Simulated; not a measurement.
CH6AlFSSi, SMILES [F][Al]([SH])[CH2][SiH3], a geometry optimisation

Program: the program's Python interface.

Interactive session:
```pycon
>>> import itertools
>>> import dft as az
>>> from ase.data import atomic_numbers, covalent_radii
>>> import numpy as np
>>> GEOMETRY = """
... F    -3.02680    0.36590   -0.54680
... Al   -1.30410    0.70450   -0.62120
... S    -0.52660    2.82070   -0.47510
... C     0.03570   -0.81280   -0.78460
... Si    1.09690   -0.85820    0.68450
... H    -0.40600    2.74430    0.93910
... H     0.59190   -0.70650   -1.70070
... H    -0.57220   -1.75550   -0.83420
... H     0.30210   -0.99130    1.97020
... H     1.85380    0.40980    0.78940
... H     2.02050   -1.97790    0.60010
... """
>>> geometry = az.Crystal.molecule()
>>> for line in GEOMETRY.strip().splitlines():
...     symbol, *xyz = line.split()
...     geometry = geometry.atom(symbol, [float(v) for v in xyz])
...
>>> calculation = (
...     geometry.calculation()
...     .basis(gaussian="cc-pVDZ")
...     .functional("b3lyp", dispersion="d3bj")
... )
>>> symbols = [site.symbol for site in geometry.cartesian_sites]
>>> start = np.array([site.position_ang for site in geometry.cartesian_sites], dtype=float)
>>> summary = calculation.relax(force_tolerance=0.02, max_steps=100).run(threads=1, backend="cpu").report

>>> end = np.array(summary["positions_ang"])
>>> print("reference energy %16.6f eV" % summary["reference_energy_ev"])
reference energy    -29166.693097 eV
>>> print("total energy     %16.6f eV" % summary["free_energy_ev"])
total energy        -29167.183240 eV
>>> print("occupied orbitals outside the frozen core (up, down):", summary["n_occupied"], " frozen:", summary["n_frozen"], " virtual:", summary["n_virtual"])
occupied orbitals outside the frozen core (up, down): [32, 32]  frozen: 0  virtual: [80, 80]
>>> # pairs closer than 1.2 times the sum of covalent radii, before or after
>>> radius = [covalent_radii[atomic_numbers[s]] for s in symbols]
>>> span = lambda where, i, j: np.linalg.norm(where[i] - where[j])
>>> bonded = [(i, j) for i, j in itertools.combinations(range(len(symbols)), 2) if min(span(start, i, j), span(end, i, j)) < 1.2 * (radius[i] + radius[j])]
>>> print("pair        before    after (A)")
pair        before    after (A)
>>> for i, j in bonded:
...     print(f"{symbols[i]}{i}-{symbols[j]}{j}".ljust(10), f"{span(start, i, j):8.4f} {span(end, i, j):8.4f}")
...
F0-Al1       1.7572   1.6934
Al1-S2       2.2592   2.1972
Al1-C3       2.0308   1.9481
S2-H5        1.4214   1.3605
C3-Si4       1.8129   1.8909
C3-H6        1.0770   1.1067
C3-H7        1.1228   1.1041
Si4-H8       1.5174   1.4971
Si4-H9       1.4804   1.4991
Si4-H10      1.4539   1.4970
>>> for first, second in list(itertools.combinations(bonded, 2)):
...     shared = set(first) & set(second)
...     if shared and symbols[(j := shared.pop())] != "H":
...         i, k = sorted((set(first) | set(second)) - {j})
...         u, v = end[i] - end[j], end[k] - end[j]
...         angle = np.degrees(np.arccos(np.clip(u @ v / np.linalg.norm(u) / np.linalg.norm(v), -1, 1)))
...         print(f"final angle {symbols[i]}{i}-{symbols[j]}{j}-{symbols[k]}{k}: {angle:.2f} deg")
...
final angle F0-Al1-S2: 115.20 deg
final angle F0-Al1-C3: 120.35 deg
final angle S2-Al1-C3: 124.45 deg
final angle Al1-S2-H5: 92.22 deg
final angle Al1-C3-Si4: 115.63 deg
final angle Al1-C3-H6: 107.36 deg
final angle Al1-C3-H7: 108.79 deg
final angle Si4-C3-H6: 108.03 deg
final angle Si4-C3-H7: 109.89 deg
final angle C3-Si4-H8: 110.27 deg
final angle C3-Si4-H9: 109.71 deg
final angle C3-Si4-H10: 111.82 deg
final angle H6-C3-H7: 106.75 deg
final angle H8-Si4-H9: 108.03 deg
final angle H8-Si4-H10: 108.74 deg
final angle H9-Si4-H10: 108.17 deg
```

Reading the output:
- Total energies depend on the basis set; only differences at equal settings carry meaning.
- The end point is the stationary point reached from this start; no frequency run checks that it is a minimum, and the basis set is modest.
- Total less reference energy is the dispersion correction.
- b3lyp holds the VWN-RPA fit, as in Gaussian; the form of ORCA and Turbomole is b3lyp5.
- Run time: 2.3 min on 1 thread of Arm Neoverse V2, with other jobs on the host, peak memory 0.35 GiB.

(Lines on the test bed's own set-up are left out of the output.)
